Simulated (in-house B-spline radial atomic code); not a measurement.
# Pu⁶⁷⁺: excited configurations in jj coupling

Wanted: excitation energies of Pu⁶⁷⁺ as differences of total energies (ΔSCF).

Program: in-house B-spline radial atomic code version 1. Level of theory: Dirac-Hartree-Fock, average of configuration, Fermi nucleus, basis-set limit. These are calculated values, not measurements, unless marked.

## 1. The atom as given

* element: plutonium (Z = 94)
* charge: +67
* electrons: 27
* configuration: 1s2 2s2 2p6 3s2 3p6 3d-4 3d+5
* Hamiltonian: Dirac-Coulomb
* nucleus: Fermi, rms radius 5.895 fm

In configurations, a minus sign after the shell means j = l − 1/2 and a plus sign j = l + 1/2; the count of electrons follows.

Settings, as recorded:

```ini
Z = 94
electrons = 27.0
configuration = 1s2 2s2 2p6 3s2 3p6 3d-4 3d+5
hamiltonian = dirac
method = hf
spin_polarised = False
nucleus = fermi
rms_radius = 5.8948
mass_number = 244
atomic_mass = 244.064204401
speed_of_light = 137.035999084
```

This reference run was done before. Its total energy is -25409.685383 hartree, and its levels are (the highest eight at most):

```tsv
orbital	occupation	energy (eV)	<r> (bohr)
2s1/2	2	-27754.4	0.05451
2p1/2	2	-26945.1	0.04405
2p3/2	4	-22644.2	0.05440
3s1/2	2	-10162.8	0.1391
3p1/2	2	-9813.61	0.1302
3p3/2	4	-8743.11	0.1471
3d3/2	4	-8228.31	0.1263
3d5/2	5	-8010.35	0.1313
```

## 2. Configuration 1s2 2s2 2p6 3s2 3p-1 3p+4 3d-3 3d+6 5d-1

The settings differ from step 1 so:

```diff
@@ -2,3 +2,3 @@
 electrons = 27.0
-configuration = 1s2 2s2 2p6 3s2 3p6 3d-4 3d+5
+configuration = 1s2 2s2 2p6 3s2 3p-1 3p+4 3d-3 3d+6 5d-1
 hamiltonian = dirac
```

Main fields of the result record, rounded:

```text
{
  "status": "converged",
  "iterations": 7,
  "energy [hartree]": {"total": -25142.3767315, "kinetic": 31775.9219626, "nuclear": -60070.0554281, "coulomb": 3449.63830546, "exact_exchange": -297.881571436},
  "breit [hartree]": {"gaunt": 40.29435, "retardation": -4.029696, "frequency_dependence": -1.095083},
  "qed [hartree]": {"self_energy": 36.66572, "uehling": -9.466286, "wichmann_kroll": 0.5163654},
  "total_with_corrections [hartree]": -25079.4561515,
  "orbitals [hartree, bohr; first row names the columns]": [
    ["name", "occ", "eps", "<r>"],
    ["1s1/2", 2.0, -4684.8448, 0.013221],
    ["2s1/2", 2.0, -1025.6872, 0.054456],
    ["2p1/2", 2.0, -995.66386, 0.044033],
    ["2p3/2", 4.0, -838.09033, 0.05435],
    ["3s1/2", 2.0, -376.73244, 0.13865],
    ["3p1/2", 1.0, -364.344, 0.12971],
    ["3p3/2", 4.0, -324.96279, 0.14643],
    ["3d3/2", 3.0, -305.87183, 0.12558],
    ["3d5/2", 6.0, -298.31963, 0.13058],
    ["5d3/2", 1.0, -100.67375, 0.46242]
  ],
  "sum_r [bohr^k]": {"-1": 639.2188, "1": 3.056176, "2": 0.6068436},
  "energy_minus_base [hartree]": 267.308651,
  "energy_minus_base_with_corrections [hartree]": 266.301239
}
```

Run time: 0.3 s. Hardware: 1 thread, shared host.

energy_minus_base is the energy less that of the reference run.

## 3. 1s2 2s2 2p6 3s2 3p-2 3p+3 3d-3 3d+6 6g-1

The settings differ from step 2 so:

```diff
@@ -2,3 +2,3 @@
 electrons = 27.0
-configuration = 1s2 2s2 2p6 3s2 3p-1 3p+4 3d-3 3d+6 5d-1
+configuration = 1s2 2s2 2p6 3s2 3p-2 3p+3 3d-3 3d+6 6g-1
 hamiltonian = dirac
```

Results of the run:

```text
{
  "status": "converged",
  "iterations": 8,
  "energy [hartree]": {"total": -25145.1505888, "kinetic": 31886.952505, "nuclear": -60177.8032098, "coulomb": 3444.39838268, "exact_exchange": -298.698266671},
  "breit [hartree]": {"gaunt": 40.57734, "retardation": -4.016199, "frequency_dependence": -1.023585},
  "qed [hartree]": {"self_energy": 36.67771, "uehling": -9.494008, "wichmann_kroll": 0.5181221},
  "total_with_corrections [hartree]": -25081.8763466,
  "orbitals [hartree, bohr; first row names the columns]": [
    ["name", "occ", "eps", "<r>"],
    ["1s1/2", 2.0, -4684.2842, 0.013222],
    ["2s1/2", 2.0, -1025.8389, 0.054468],
    ["2p1/2", 2.0, -996.2146, 0.043991],
    ["2p3/2", 4.0, -838.09921, 0.054405],
    ["3s1/2", 2.0, -377.08086, 0.13864],
    ["3p1/2", 2.0, -364.34364, 0.12979],
    ["3p3/2", 3.0, -325.42138, 0.14641],
    ["3d3/2", 3.0, -306.61114, 0.12566],
    ["3d5/2", 6.0, -298.4417, 0.13059],
    ["6g7/2", 1.0, -64.781571, 0.63805]
  ],
  "sum_r [bohr^k]": {"-1": 640.3654, "1": 3.215639, "2": 0.817902},
  "energy_minus_base [hartree]": 264.534794,
  "energy_minus_base_with_corrections [hartree]": 263.881044
}
```

Run time: 0.44 s. Hardware: 1 thread, shared host.

Radial density 4πr²n(r) and radial functions P(r) = rR(r):

```tsv
r (bohr)	4πr²n	3p3/2	3d5/2	6g7/2
0.00125	33.71	0.0199	0.0001	0.0000
0.00186	53.80	0.0408	0.0004	0.0000
0.00275	80.56	0.0816	0.0012	0.0000
0.00409	111.8	0.1612	0.0038	0.0000
0.00606	137.7	0.3066	0.0112	0.0000
0.00898	145.6	0.5565	0.0322	0.0000
0.0133	132.6	0.9386	0.0892	0.0000
0.0198	125.0	1.4182	0.2352	0.0002
0.0293	152.2	1.7535	0.5598	0.0010
0.0434	172.0	1.4633	1.1770	0.0053
0.0644	136.7	0.0731	2.0686	0.0262
0.0955	132.3	-1.9570	2.7980	0.1106
0.142	121.1	-2.8748	2.6003	0.3786
0.210	37.08	-1.7960	1.4151	0.8968
0.311	3.108	-0.4395	0.3491	1.0745
0.462	0.1025	-0.0290	0.0259	-0.3022
0.685	2.345	-0.0003	0.0003	-1.5309
1.02	0.3238	0.0000	0.0000	-0.5690
1.51	0.0007703	0.0000	0.0000	-0.0278
2.23	6.020e-09	0.0000	0.0000	-0.0001
```

Clear maxima of the radial density (full grid of the record): 0.0090, 0.043, 0.12, 0.69 bohr.

X-ray form factor of the spherical density:

```tsv
sinθ/λ (1/Å)	f (electrons)
0	27.000
0.1	26.940
0.2	26.766
0.3	26.495
0.4	26.147
0.6	25.319
0.8	24.432
1	23.528
1.4	21.517
1.8	19.125
2.5	14.845
4	8.435
6	5.296
```

## 4. Run with 1s2 2s2 2p6 3s2 3p-2 3p+3 3d-4 3d+5 7d-1

The settings differ from step 3 so:

```diff
@@ -2,3 +2,3 @@
 electrons = 27.0
-configuration = 1s2 2s2 2p6 3s2 3p-2 3p+3 3d-3 3d+6 6g-1
+configuration = 1s2 2s2 2p6 3s2 3p-2 3p+3 3d-4 3d+5 7d-1
 hamiltonian = dirac
```

Results of the run:

```text
{
  "status": "converged",
  "iterations": 7,
  "energy [hartree]": {"total": -25138.6129979, "kinetic": 31897.9589856, "nuclear": -60173.6479026, "coulomb": 3436.36044069, "exact_exchange": -299.284521568},
  "breit [hartree]": {"gaunt": 40.73459, "retardation": -4.021861, "frequency_dependence": -1.017788},
  "qed [hartree]": {"self_energy": 36.65798, "uehling": -9.493407, "wichmann_kroll": 0.5180911},
  "total_with_corrections [hartree]": -25075.2006202,
  "orbitals [hartree, bohr; first row names the columns]": [
    ["name", "occ", "eps", "<r>"],
    ["1s1/2", 2.0, -4684.3202, 0.013222],
    ["2s1/2", 2.0, -1026.0066, 0.054475],
    ["2p1/2", 2.0, -996.60255, 0.044013],
    ["2p3/2", 4.0, -838.09081, 0.054403],
    ["3s1/2", 2.0, -377.53001, 0.13868],
    ["3p1/2", 2.0, -365.24134, 0.12979],
    ["3p3/2", 3.0, -325.69012, 0.14649],
    ["3d3/2", 4.0, -307.11758, 0.1257],
    ["3d5/2", 5.0, -298.81972, 0.13066],
    ["7d3/2", 1.0, -50.133044, 0.97272]
  ],
  "sum_r [bohr^k]": {"-1": 640.3212, "1": 3.546239, "2": 1.422201},
  "energy_minus_base [hartree]": 271.072385,
  "energy_minus_base_with_corrections [hartree]": 270.55677
}
```

It took 0.33 s on 1 thread, shared host.

## 5. 1s2 2s2 2p6 3s2 3p6 3d-3 3d+5 5d-1

The settings differ from step 4 so:

```diff
@@ -2,3 +2,3 @@
 electrons = 27.0
-configuration = 1s2 2s2 2p6 3s2 3p-2 3p+3 3d-4 3d+5 7d-1
+configuration = 1s2 2s2 2p6 3s2 3p6 3d-3 3d+5 5d-1
 hamiltonian = dirac
```

Results of the run:

```text
{
  "status": "converged",
  "iterations": 7,
  "energy [hartree]": {"total": -25208.1348625, "kinetic": 31973.1847288, "nuclear": -60338.1158708, "coulomb": 3456.67963818, "exact_exchange": -299.883358664},
  "breit [hartree]": {"gaunt": 40.92073, "retardation": -4.075474, "frequency_dependence": -1.073829},
  "qed [hartree]": {"self_energy": 36.75141, "uehling": -9.493732, "wichmann_kroll": 0.5181761},
  "total_with_corrections [hartree]": -25144.5525757,
  "orbitals [hartree, bohr; first row names the columns]": [
    ["name", "occ", "eps", "<r>"],
    ["1s1/2", 2.0, -4682.8461, 0.013224],
    ["2s1/2", 2.0, -1025.3633, 0.054478],
    ["2p1/2", 2.0, -995.59046, 0.044013],
    ["2p3/2", 4.0, -837.62036, 0.054365],
    ["3s1/2", 2.0, -377.07744, 0.13862],
    ["3p1/2", 2.0, -364.08169, 0.12978],
    ["3p3/2", 4.0, -324.81136, 0.14646],
    ["3d3/2", 3.0, -306.4187, 0.12557],
    ["3d5/2", 5.0, -298.35004, 0.13056],
    ["5d3/2", 1.0, -100.68736, 0.46236]
  ],
  "sum_r [bohr^k]": {"-1": 642.0709, "1": 3.055435, "2": 0.6067823},
  "energy_minus_base [hartree]": 201.55052,
  "energy_minus_base_with_corrections [hartree]": 201.204815
}
```

It took 0.3 s on 1 thread, shared host.

## 6. Run with 1s2 2s2 2p6 3s2 3p-1 3p+4 3d-3 3d+6 7g+1

The settings differ from step 5 so:

```diff
@@ -2,3 +2,3 @@
 electrons = 27.0
-configuration = 1s2 2s2 2p6 3s2 3p6 3d-3 3d+5 5d-1
+configuration = 1s2 2s2 2p6 3s2 3p-1 3p+4 3d-3 3d+6 7g+1
 hamiltonian = dirac
```

Results of the run:

```text
{
  "status": "converged",
  "iterations": 7,
  "energy [hartree]": {"total": -25089.2170066, "kinetic": 31718.5594735, "nuclear": -59925.1043675, "coulomb": 3414.80220374, "exact_exchange": -297.474316377},
  "breit [hartree]": {"gaunt": 40.21743, "retardation": -4.017256, "frequency_dependence": -1.095831},
  "qed [hartree]": {"self_energy": 36.66825, "uehling": -9.46688, "wichmann_kroll": 0.5163969},
  "total_with_corrections [hartree]": -25026.3597177,
  "orbitals [hartree, bohr; first row names the columns]": [
    ["name", "occ", "eps", "<r>"],
    ["1s1/2", 2.0, -4686.3966, 0.013221],
    ["2s1/2", 2.0, -1027.1521, 0.054451],
    ["2p1/2", 2.0, -997.13074, 0.044028],
    ["2p3/2", 4.0, -839.56716, 0.054343],
    ["3s1/2", 2.0, -377.94305, 0.13859],
    ["3p1/2", 1.0, -365.5712, 0.12964],
    ["3p3/2", 4.0, -326.15917, 0.14635],
    ["3d3/2", 3.0, -307.09016, 0.12553],
    ["3d5/2", 6.0, -299.56418, 0.1305],
    ["7g9/2", 1.0, -47.511984, 0.92437]
  ],
  "sum_r [bohr^k]": {"-1": 637.6768, "1": 3.51695, "2": 1.330745},
  "energy_minus_base [hartree]": 320.468376,
  "energy_minus_base_with_corrections [hartree]": 319.397673
}
```

Run time: 0.41 s. Hardware: 1 thread, shared host.

## 7. Configuration 1s2 2s2 2p6 3s2 3p6 3d-3 3d+6

The settings differ from step 6 so:

```diff
@@ -2,3 +2,3 @@
 electrons = 27.0
-configuration = 1s2 2s2 2p6 3s2 3p-1 3p+4 3d-3 3d+6 7g+1
+configuration = 1s2 2s2 2p6 3s2 3p6 3d-3 3d+6
 hamiltonian = dirac
```

Results of the run:

```text
{
  "status": "converged",
  "iterations": 8,
  "energy [hartree]": {"total": -25401.8572005, "kinetic": 32160.2102885, "nuclear": -60828.5910706, "coulomb": 3577.78453178, "exact_exchange": -311.260950087},
  "breit [hartree]": {"gaunt": 41.2001, "retardation": -4.11752, "frequency_dependence": -1.077297},
  "qed [hartree]": {"self_energy": 36.74999, "uehling": -9.490316, "wichmann_kroll": 0.5179898},
  "total_with_corrections [hartree]": -25338.0392496,
  "orbitals [hartree, bohr; first row names the columns]": [
    ["name", "occ", "eps", "<r>"],
    ["1s1/2", 2.0, -4677.5601, 0.013224],
    ["2s1/2", 2.0, -1020.2569, 0.054501],
    ["2p1/2", 2.0, -990.29669, 0.044025],
    ["2p3/2", 4.0, -832.63211, 0.054406],
    ["3s1/2", 2.0, -373.57607, 0.13903],
    ["3p1/2", 2.0, -360.29003, 0.13023],
    ["3p3/2", 4.0, -321.5872, 0.14701],
    ["3d3/2", 3.0, -302.42181, 0.12622],
    ["3d5/2", 6.0, -294.53857, 0.13122]
  ],
  "sum_r [bohr^k]": {"-1": 647.2886, "1": 2.733691, "2": 0.3867309},
  "energy_minus_base [hartree]": 7.82818213,
  "energy_minus_base_with_corrections [hartree]": 7.71814089
}
```

It took 0.27 s on 1 thread, shared host.

## 8. All configurations in order

| net move | configuration | energy above the reference (eV) | with Breit, QED, recoil (eV) | largest <r> (bohr) |
| --- | --- | --- | --- | --- |
| 3d3/2 → 3d5/2 | 1s2 2s2 2p6 3s2 3p6 3d-3 3d+6 | 213.02 | 210.02 | 0.147 |
| 3d3/2 → 5d3/2 | 1s2 2s2 2p6 3s2 3p6 3d-3 3d+5 5d-1 | 5484.47 | 5475.06 | 0.462 |
| 3d3/2, 3p3/2 → 3d5/2, 6g7/2 | 1s2 2s2 2p6 3s2 3p-2 3p+3 3d-3 3d+6 6g-1 | 7198.36 | 7180.57 | 0.638 |
| 3d3/2, 3p1/2 → 3d5/2, 5d3/2 | 1s2 2s2 2p6 3s2 3p-1 3p+4 3d-3 3d+6 5d-1 | 7273.84 | 7246.43 | 0.462 |
| 3p3/2 → 7d3/2 | 1s2 2s2 2p6 3s2 3p-2 3p+3 3d-4 3d+5 7d-1 | 7376.26 | 7362.22 | 0.973 |
| 3d3/2, 3p1/2 → 3d5/2, 7g9/2 | 1s2 2s2 2p6 3s2 3p-1 3p+4 3d-3 3d+6 7g+1 | 8720.39 | 8691.25 | 0.924 |

At the bottom stands 3d3/2 → 3d5/2 (213.02 eV), at the top 3d3/2, 3p1/2 → 3d5/2, 7g9/2 (8720.39 eV). Koopmans' estimate of the ionisation threshold is 8010.35 eV; 1 configuration exceeds it by over 2 % and could autoionise. Two partly filled shells share a symmetry and can mix in the average, which may lower the energy, for: 3d3/2 → 5d3/2; 3d3/2, 3p1/2 → 3d5/2, 5d3/2. These are averages over configurations, without correlation, not spectroscopic levels.
